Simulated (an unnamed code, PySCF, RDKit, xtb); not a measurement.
# CH3FO2SW: ranking a sample of isomers

A sample of isomers of CH3FO2SW is drawn. Aim: find which of them has the lowest free energy at 298.15 K, then its properties. The sample is small against all isomers, and the most stable one of this formula need not be in it. One structure proposed beforehand is put among the starts (marked given), to see whether the search confirms or beats it.

Plan: many cheap relaxations first (GFN2-xTB), then density-functional screening, relaxation at PBE0-D4/def2-SVP, vibrations (at GFN2-xTB) and a final energy. The numbers are computed, not measured.

1 further run of the same task is left out (set aside as unsound or not needed).

## 1. Candidates

Isomers were drawn by moving bonds and hydrogen atoms under normal valences; this is a sample, not all of them. O–O, O–halogen and N–halogen bonds and N–N–N chains are not drawn. That gives 1 candidate.

```
label                  SMILES     spin
 c648  C[O][W](=[O])([F])=[S]  singlet
```

Candidates are built by distance geometry, with a force field where one applies, in up to four conformers (letters a to d). 6 more come from a given structure, shaken or with two atoms exchanged.

## 2. First filter: tight binding

All 10 starts are relaxed the same way. One of them, c695 (given structure with two atoms exchanged), in full:

start.xyz

```xyz
9
c695
C      0.808270    -1.429950    -0.043240
F     -0.183610     2.537750    -1.318880
O     -0.589170     2.172980     1.935990
O     -2.376780     0.845630    -0.315810
S      0.341140    -0.109700    -0.179460
W     -0.781140     1.300390    -0.060410
H      1.534830    -1.477410     0.779990
H      1.293580    -1.750930    -0.972990
H     -0.047120    -2.088750     0.174810
```

Run with:

```sh
$ xtb start.xyz --gfn 2 --opt --uhf 2
```

What it wrote, cut to the lines that bear on the results:

```text
* xtb version 6.7.1
[...]
          :  # basis functions                  39          :
[...]
          :  # electrons                        38          :
[...]
          :  Hamiltonian                  GFN2-xTB          :
[...]
          :  net charge                          0          :
          :  unpaired electrons                  2          :
[...]
   *** convergence criteria satisfied after 25 iterations ***
[...]
   *** GEOMETRY OPTIMIZATION CONVERGED AFTER 41 ITERATIONS ***
[...]
   *** convergence criteria satisfied after 4 iterations ***
[...]
         ::                     SUMMARY                     ::
         :::::::::::::::::::::::::::::::::::::::::::::::::::::
         :: total energy             -22.235079314592 Eh    ::
         :: gradient norm              0.000387291225 Eh/a0 ::
         :: HOMO-LUMO gap              1.529803641042 eV    ::
         ::.................................................::
         :: SCC energy               -22.335396465294 Eh    ::
         :: -> isotropic ES            0.038741849171 Eh    ::
         :: -> anisotropic ES         -0.008660244973 Eh    ::
         :: -> anisotropic XC          0.003216451374 Eh    ::
         :: -> dispersion             -0.007063664600 Eh    ::
         :: repulsion energy           0.100317150702 Eh    ::
         :: add. restraining           0.000000000000 Eh    ::
         :: total charge               0.000000000013 e     ::
         :::::::::::::::::::::::::::::::::::::::::::::::::::::
[...]
        20        1.0000           -0.3279892              -8.9250 (HOMO)
        21                         -0.2717699              -7.3952 (LUMO)
[...]
     #   Z          covCN         q      C6AA      α(0)
     1   6 C        3.760    -0.101    22.481     6.759
     2   9 F        0.755    -0.370    13.148     4.283
     3   8 O        0.830    -0.442    22.548     6.366
     4   8 O        0.830    -0.442    22.553     6.366
     5  16 S        1.882     0.087   137.536    19.739
     6  74 W        3.347     0.892   412.749    44.808
     7   1 H        0.924     0.131     1.525     1.931
     8   1 H        0.925     0.113     1.674     2.023
     9   1 H        0.924     0.132     1.523     1.930
[...]
     #   Z sym  total        # sym  WBO       # sym  WBO       # sym  WBO
 ---------------------------------------------------------------------------
     1   6 C    3.961 --     5 S    1.012     8 H    0.974     7 H    0.916
                             9 H    0.912     6 W    0.100
     2   9 F    1.081 --     6 W    0.941
     3   8 O    2.361 --     6 W    2.001     5 S    0.196
     4   8 O    2.360 --     6 W    1.999     5 S    0.197
     5  16 S    2.477 --     1 C    1.012     6 W    0.984     4 O    0.197
                             3 O    0.196
     6  74 W    6.094 --     3 O    2.001     4 O    1.999     5 S    0.984
                             2 F    0.941     1 C    0.100
     7   1 H    0.980 --     1 C    0.916
     8   1 H    0.987 --     1 C    0.974
     9   1 H    0.980 --     1 C    0.912
 ---------------------------------------------------------------------------
[...]
molecular dipole:
                 x           y           z       tot (Debye)
 q only:        1.363      -2.050      -0.189
   full:        0.988      -1.474      -0.135       4.525
molecular quadrupole (traceless):
[...]
          | TOTAL ENERGY              -22.235079314592 Eh   |
          | GRADIENT NORM               0.000387291225 Eh/α |
          | HOMO-LUMO GAP               1.529803641042 eV   |
           -------------------------------------------------
[...]
```

## 3. Distinct minima at GFN2-xTB

10 of the 10 relaxations converged; 6 ended on a minimum already found. 4 distinct structures remain:

```
label    start                    SMILES after     spin  energy (kcal/mol)
 c678  altered  [F][C]123[O][WH3]1([O]2)[S]3 ‡  singlet                0.0
 c152  altered     [OH][C]1[O][WH2]1([F])[S] ‡  triplet               74.4
c648c    drawn          C[O][W](=[O])([F])=[S]  singlet               75.8
 c695  altered      [CH3][S][W]([O])([O])[F] ‡  triplet              154.8
```

‡ marks the bonded skeleton alone, with all bonds drawn single: no Lewis structure was assigned that passes a check against the bond lengths.

GFN2-xTB has no spin polarisation, so it can't rank spin states and is rough for open shells.

## 4. Screening with a density functional

A choice of the minima (the low ones first, few conformers of a pattern, up to a cap) and the lowest that fell apart get a single point at r2SCAN-D4/def2-SVP on the tight-binding geometry. The lowest singlets are also tried as triplets at the same geometry (label ending in t). The first, c648c:

input.yaml

```yaml
crystal:
  periodic: [false, false, false]
  atoms:
    - {symbol: C, position_ang: [1.913982, -1.079424, 1.624120]}
    - {symbol: F, position_ang: [-1.536054, 0.807832, -0.083341]}
    - {symbol: O, position_ang: [0.916732, -0.197269, 1.169544]}
    - {symbol: O, position_ang: [-0.863534, 1.473056, 2.705333]}
    - {symbol: S, position_ang: [0.864997, 2.984980, 0.521536]}
    - {symbol: W, position_ang: [-0.222317, 1.204463, 1.177940]}
    - {symbol: H, position_ang: [2.901115, -0.655679, 1.389077]}
    - {symbol: H, position_ang: [1.807522, -2.049873, 1.125186]}
    - {symbol: H, position_ang: [1.811297, -1.210090, 2.712114]}
basis:
  gaussian: {orbitals: def2-SVP}
hamiltonian: {xc: {name: r2SCAN}, dispersion: d4}
scf: {lower_state_search: off}
output: {orbitals: {seedname: orbitals}}
```

Run with:

```sh
$ dft run input.yaml --threads 2 --pin off --max-ram 5220MiB --events-out events.jsonl --progress --plain --runs-dir runs
```

What it wrote, cut to the lines that bear on the results:

```text
Warning: RAYON_NUM_THREADS=2 ignored (pool sized by the plan → 2); use --threads N
Functional definition: r2SCAN
  name "r2SCAN"
[...]
1278 factors; their error is unknown
[...]
mean field -20550.30775083 eV, -755.2098803443 hartree, gradient 8.2e-6 eV, S^2 0.000000; 0 other end points of the search recorded, 0 dependent functions left out
reference -20550.30777199 eV, -755.2098811218 hartree; 32, 32 occupied and 89, 89 virtual orbitals, 1278 factors
Total energy: -20550.36484536 eV, -755.2119785293 hartree
Checks for a lower state left out: stability, starts, cluster_reference, orbital_swaps, neighbouring_geometries, increment
```

Wall time 1.6 s (2 threads of Intel Xeon 6975P-C (Granite Rapids), shared host).

Relative energies in kcal/mol, each column from its lowest structure that stays in one piece:

```
 label                          SMILES     spin  GFN2-xTB  r2SCAN-D4/def2-SVP
 c648c          C[O][W](=[O])([F])=[S]  singlet      75.8                 0.0
  c695      [CH3][S][W]([O])([O])[F] ‡  triplet     154.8                68.6
c648ct          C[O][W](=[O])([F])=[S]  triplet         –                77.5
  c152     [OH][C]1[O][WH2]1([F])[S] ‡  triplet      74.4               212.6
 c678t  [F][C]123[O][WH3]1([O]2)[S]3 ‡  triplet         –               236.8
  c678  [F][C]123[O][WH3]1([O]2)[S]3 ‡  singlet       0.0               238.9
```

‡ marks the bonded skeleton alone, with all bonds drawn single: no Lewis structure was assigned that passes a check against the bond lengths.

## 5. Refinement at PBE0-D4/def2-SVP

3 candidates are relaxed at PBE0-D4/def2-SVP (chosen among the lowest in one piece, with other spins of them). The first, c648c:

Edit input.yaml of step 4 so:

```diff
@@ -14,4 +14,4 @@
   gaussian: {orbitals: def2-SVP}
-hamiltonian: {xc: {name: r2SCAN}, dispersion: d4}
+hamiltonian: {xc: pbe0, dispersion: d4}
 scf: {lower_state_search: off}
-output: {orbitals: {seedname: orbitals}}
+relax: {f_tol: 0.006}
```

Run with:

```sh
$ dft run input.yaml --threads 2 --pin off --max-ram 5220MiB --events-out events.jsonl --progress --plain --runs-dir runs
```

What it wrote, cut to the lines that bear on the results:

```text
Warning: RAYON_NUM_THREADS=2 ignored (pool sized by the plan → 2); use --threads N
[...]
Functional definition: PBE0
  name "PBE0"
[...]
1265 factors; integrals over basis functions are off by at most 3.4e-4 eV
[...]
mean field -20541.01013825 eV, -754.8681993841 hartree, gradient 2.9e-6 eV, S^2 0.000000; 0 other end points of the search recorded, 0 dependent functions left out
[...]
reference -20541.01018580 eV, -754.8682011313 hartree; 32, 32 occupied and 89, 89 virtual orbitals, 1265 factors
relax step   1: F+E_penalty+E_count = -20541.21186263 eV  Δ(F+E_penalty+E_count) = +0.000e0 eV  max|allowed force component| = 2.099e0 eV/Å  Δτ_max = 0.0000 Å  (18 SCF iters, accepted)
[...]
relax step   6: F+E_penalty+E_count = -20541.31911726 eV  Δ(F+E_penalty+E_count) = -2.369e-3 eV  max|allowed force component| = 1.650e-1 eV/Å  Δτ_max = 0.0292 Å  (25 SCF iters, accepted)
[...]
Atom 0 at     1.917670    -1.031373     1.623237 Å, force     0.000444    -0.000922    -0.000090 eV/Å
Atom 1 at    -1.611576     1.013267    -0.158737 Å, force     0.000324    -0.000148     0.000173 eV/Å
Atom 2 at     0.688363    -0.430795     1.316076 Å, force     0.001456    -0.000015     0.000159 eV/Å
Atom 3 at    -0.949944     1.509389     2.651856 Å, force     0.000005     0.000200    -0.000317 eV/Å
Atom 4 at     1.110123     2.676120     0.661621 Å, force    -0.000095    -0.000218    -0.000106 eV/Å
Atom 5 at    -0.277642     1.126085     1.141949 Å, force    -0.000026    -0.000218     0.000577 eV/Å
Atom 6 at     2.747425    -0.406139     1.255705 Å, force    -0.000983     0.000387    -0.000114 eV/Å
Atom 7 at     1.959131    -2.017302     1.137235 Å, force    -0.000368     0.000784     0.000037 eV/Å
Atom 8 at     2.010191    -1.161255     2.712567 Å, force    -0.000756     0.000148    -0.000318 eV/Å
Dipole moment:     0.456276    -0.691740    -0.033615 e Å
Checks for a lower state left out: stability, starts, cluster_reference, orbital_swaps, neighbouring_geometries, increment
```

Run time: 65 s. Hardware: 2 threads of Intel Xeon 6975P-C (Granite Rapids), shared host.

Energy change by step (eV): 0.0000, -0.0752, -0.0968, -0.1012, -0.1049, -0.1073, -0.1108, -0.1132, -0.1133, -0.1160, -0.1172, -0.1194, -0.1208, -0.1213, -0.1224, -0.1230, -0.1234, -0.1233, -0.1236, -0.1236, -0.1237, -0.1237, -0.1237.

After the run. Bond lengths: C1–O3 1.402 Å, F2–W6 1.867 Å, O3–W6 1.840 Å, O4–W6 1.697 Å, S5–W6 2.135 Å, C1–H7 1.102 Å, C1–H8 1.100 Å, C1–H9 1.101 Å. Some angles: C1–O3–W6 147.5°, F2–W6–O3 112.9°, F2–W6–O4 110.5°, F2–W6–S5 110.6°, O3–W6–O4 108.4°, O3–W6–S5 107.1°, O4–W6–S5 107.1°, O3–C1–H7 110.1°, O3–C1–H8 108.7°, O3–C1–H9 109.9°.

## 6. Ranking at PBE0-D4/def2-SVP

```
 label     spin  r2SCAN-D4/def2-SVP (kcal/mol)  PBE0-D4/def2-SVP, relaxed (kcal/mol)     time
 c648c  singlet                            0.0                                   0.0     65 s
c648ct  triplet                           77.5                                  55.8  3.2 min
  c695  triplet                           68.6                                  64.6  2.4 min
```

c648c: Bond lengths: C1–O3 1.402 Å, F2–W6 1.867 Å, O3–W6 1.840 Å, O4–W6 1.697 Å, S5–W6 2.135 Å, C1–H7 1.102 Å, C1–H8 1.100 Å, C1–H9 1.101 Å. Some angles: C1–O3–W6 147.5°, F2–W6–O3 112.9°, F2–W6–O4 110.5°, F2–W6–S5 110.6°, O3–W6–O4 108.4°, O3–W6–S5 107.1°, O4–W6–S5 107.1°, O3–C1–H7 110.1°, O3–C1–H8 108.7°, O3–C1–H9 109.9°.

c648ct: Bond lengths: C1–O3 1.400 Å, F2–W6 1.902 Å, O3–W6 1.849 Å, O4–W6 1.693 Å, S5–W6 2.357 Å, C1–H7 1.102 Å, C1–H8 1.101 Å, C1–H9 1.101 Å. Some angles: C1–O3–W6 153.4°, F2–W6–O3 115.5°, F2–W6–O4 120.9°, F2–W6–S5 81.0°, O3–W6–O4 113.5°, O3–W6–S5 116.6°, O4–W6–S5 104.4°, O3–C1–H7 110.8°, O3–C1–H8 109.2°, O3–C1–H9 109.7°.

c695: Bond lengths: C1–S5 1.785 Å, F2–W6 1.902 Å, O3–W6 1.719 Å, O4–W6 1.711 Å, S5–W6 2.686 Å, C1–H7 1.104 Å, C1–H8 1.097 Å, C1–H9 1.101 Å. Some angles: C1–S5–W6 100.5°, F2–W6–O3 125.8°, F2–W6–O4 115.6°, F2–W6–S5 81.2°, O3–W6–O4 110.8°, O3–W6–S5 85.4°, O4–W6–S5 135.0°, S5–C1–H7 106.7°, S5–C1–H8 110.5°, S5–C1–H9 110.5°.

## 7. Are they minima? Harmonic frequencies

The lowest few in one piece go on as finalists. In this search the thermal terms come from GFN2-xTB at its own nearest minimum. The first, c648c:

start.xyz

```xyz
9
c648c
C      1.917670    -1.031373     1.623237
F     -1.611576     1.013267    -0.158737
O      0.688363    -0.430795     1.316076
O     -0.949944     1.509389     2.651856
S      1.110123     2.676120     0.661621
W     -0.277642     1.126085     1.141949
H      2.747425    -0.406139     1.255705
H      1.959131    -2.017302     1.137235
H      2.010191    -1.161255     2.712567
```

Run with:

```sh
$ xtb start.xyz --gfn 2 --ohess tight
```

What it wrote, cut to the lines that bear on the results:

```text
* xtb version 6.7.1
[...]
          :  # basis functions                  39          :
[...]
          :  # electrons                        38          :
[...]
          :  Hamiltonian                  GFN2-xTB          :
[...]
          :  net charge                          0          :
          :  unpaired electrons                  0          :
[...]
   *** convergence criteria satisfied after 25 iterations ***
[...]
   *** GEOMETRY OPTIMIZATION CONVERGED AFTER 15 ITERATIONS ***
[...]
   *** convergence criteria satisfied after 3 iterations ***
[...]
         ::                     SUMMARY                     ::
         :::::::::::::::::::::::::::::::::::::::::::::::::::::
         :: total energy             -22.360934591556 Eh    ::
         :: gradient norm              0.000184014083 Eh/a0 ::
         :: HOMO-LUMO gap              2.914129341930 eV    ::
         ::.................................................::
         :: SCC energy               -22.468104233420 Eh    ::
         :: -> isotropic ES           -0.041931065926 Eh    ::
         :: -> anisotropic ES         -0.003721930813 Eh    ::
         :: -> anisotropic XC          0.002180861474 Eh    ::
         :: -> dispersion             -0.006510641158 Eh    ::
         :: repulsion energy           0.107169641864 Eh    ::
         :: add. restraining           0.000000000000 Eh    ::
         :: total charge              -0.000000000000 e     ::
         :::::::::::::::::::::::::::::::::::::::::::::::::::::
[...]
        19        2.0000           -0.3891817             -10.5902 (HOMO)
        20                         -0.2820891              -7.6760 (LUMO)
[...]
molecular dipole:
                 x           y           z       tot (Debye)
 q only:        1.289      -1.771       0.083
   full:        0.484      -2.932      -0.233       7.576
molecular quadrupole (traceless):
[...]
          | TOTAL ENERGY              -22.360934591542 Eh   |
          | TOTAL ENTHALPY            -22.306115658094 Eh   |
          | TOTAL FREE ENERGY         -22.352665675171 Eh   |
          | GRADIENT NORM               0.000184139620 Eh/α |
[...]
```

## 8. Thermal terms of the finalists

As xtb prints them, at 298.15 K, with its own treatment of low modes:

```
 label                      SMILES     spin  lowest mode (cm⁻¹)  zero-point (kcal/mol)  G − E (kcal/mol)
 c648c      C[O][W](=[O])([F])=[S]  singlet                  39                   28.0               5.2
c648ct  [CH3][O][W]([O])([F])[S] ‡  triplet                  47                   27.7               4.7
  c695  [CH3][S][W]([O])([O])[F] ‡  triplet                  39                   26.7               3.5
```

‡ marks the bonded skeleton alone, with all bonds drawn single: no Lewis structure was assigned that passes a check against the bond lengths.

## 9. The final energy

Each finalist gets a single point at CCSD(T)/def2-SVP.

c648c, CCSD(T)/def2-SVP:

input.yaml

```yaml
crystal:
  periodic: [false, false, false]
  atoms:
    - {symbol: C, position_ang: [1.917670, -1.031373, 1.623237]}
    - {symbol: F, position_ang: [-1.611576, 1.013267, -0.158737]}
    - {symbol: O, position_ang: [0.688363, -0.430795, 1.316076]}
    - {symbol: O, position_ang: [-0.949944, 1.509389, 2.651856]}
    - {symbol: S, position_ang: [1.110123, 2.676120, 0.661621]}
    - {symbol: W, position_ang: [-0.277642, 1.126085, 1.141949]}
    - {symbol: H, position_ang: [2.747425, -0.406139, 1.255705]}
    - {symbol: H, position_ang: [1.959131, -2.017302, 1.137235]}
    - {symbol: H, position_ang: [2.010191, -1.161255, 2.712567]}
basis:
  gaussian:
    orbitals: def2-SVP
correlation:
  method: ccsd_t
  frozen_orbitals: {O: 1, H: 0, S: 5, F: 1, W: 0, C: 1}
```

Run with:

```sh
$ dft run input.yaml --threads 2 --pin off --max-ram 5220MiB --events-out events.jsonl --progress --plain --runs-dir runs
```

What it wrote, cut to the lines that bear on the results:

```text
Warning: RAYON_NUM_THREADS=2 ignored (pool sized by the plan → 2); use --threads N
Functional definition: HF
  name "HF"
[...]
1156 factors; integrals over basis functions are off by at most 1.6e-3 eV
[...]
mean field -20475.60147344 eV, -752.4644752879 hartree, gradient 2.3e-6 eV, S^2 0.000000; 0 other end points of the search recorded, 0 dependent functions left out
9 core orbitals not correlated: weight in the atoms' cores, before any rotation towards them, 1.000 or more for the frozen orbitals, at most 0.000 for the correlated occupied ones
reference -20475.60147344 eV, -752.4644752879 hartree; 23, 23 occupied and 89, 89 virtual orbitals, 1156 factors
second order -33.30894265 eV of doubles, -0.00000000 eV of singles
cycle   1  -30.24026860 eV  change     3.1e0 eV  update   3.0e-1
[...]
cycle  13  -32.27733206 eV  change   -5.1e-5 eV  update   8.6e-6
perturbative correction -1.49817349 eV, -0.0550568604 hartree
Total energy: -20509.37697900 eV, -753.7057022232 hartree
```

Run time: 20 s. Hardware: 2 threads of Intel Xeon 6975P-C (Granite Rapids), shared host; peak memory 0.83 GiB.

## 10. c648c at MP2/def2-TZVPP

Edit input.yaml of step 9 so:

```diff
@@ -13,6 +13,4 @@
 basis:
-  gaussian:
-    orbitals: def2-SVP
-correlation:
-  method: ccsd_t
-  frozen_orbitals: {O: 1, H: 0, S: 5, F: 1, W: 0, C: 1}
+  gaussian: {orbitals: def2-TZVPP}
+magnetization: {spin_polarized: false}
+correlation: {method: mp2, frozen_orbitals: {O: 1, H: 0, S: 5, F: 1, W: 0, C: 1}}
```

Run with:

```sh
$ dft run input.yaml --threads 2 --pin off --max-ram 5220MiB --events-out events.jsonl --progress --plain --runs-dir runs
```

What it wrote:

```text
Warning: RAYON_NUM_THREADS=2 ignored (pool sized by the plan → 2); use --threads N
[... 2 set-up lines as earlier in the session ...]
  exchange = exact_x
  correlation = 0
1665 factors; integrals over basis functions are off by at most 1.1e-3 eV
mean field evaluation 1: about -20479.0825 eV, gradient 7.5e1 eV
mean field evaluation 2: about -20479.4602 eV, gradient 7.5e1 eV
mean field evaluation 4: about -20489.8892 eV, gradient 1.0e1 eV
mean field evaluation 8: about -20490.1405 eV, gradient 1.3e0 eV
mean field evaluation 16: about -20490.1454 eV, gradient 1.6e-6 eV
mean field -20490.14542883 eV, -752.9989557899 hartree, gradient 1.8e-6 eV, S^2 0.000000; 0 other end points of the search recorded, 0 dependent functions left out
9 core orbitals not correlated: weight in the atoms' cores, before any rotation towards them, 1.000 or more for the frozen orbitals, at most 0.000 for the correlated occupied ones
reference -20490.14542883 eV, -752.9989557899 hartree; 23, 23 occupied and 232, 232 virtual orbitals, 1665 factors
second order -43.19908172 eV of doubles, -0.00000000 eV of singles
Total energy: -20533.34451054 eV, -754.5864927616 hartree
```

Run time: 6.3 s. Hardware: 2 threads of Intel Xeon 6975P-C (Granite Rapids), shared host; peak memory 0.72 GiB.

[end of part 1 of 2]
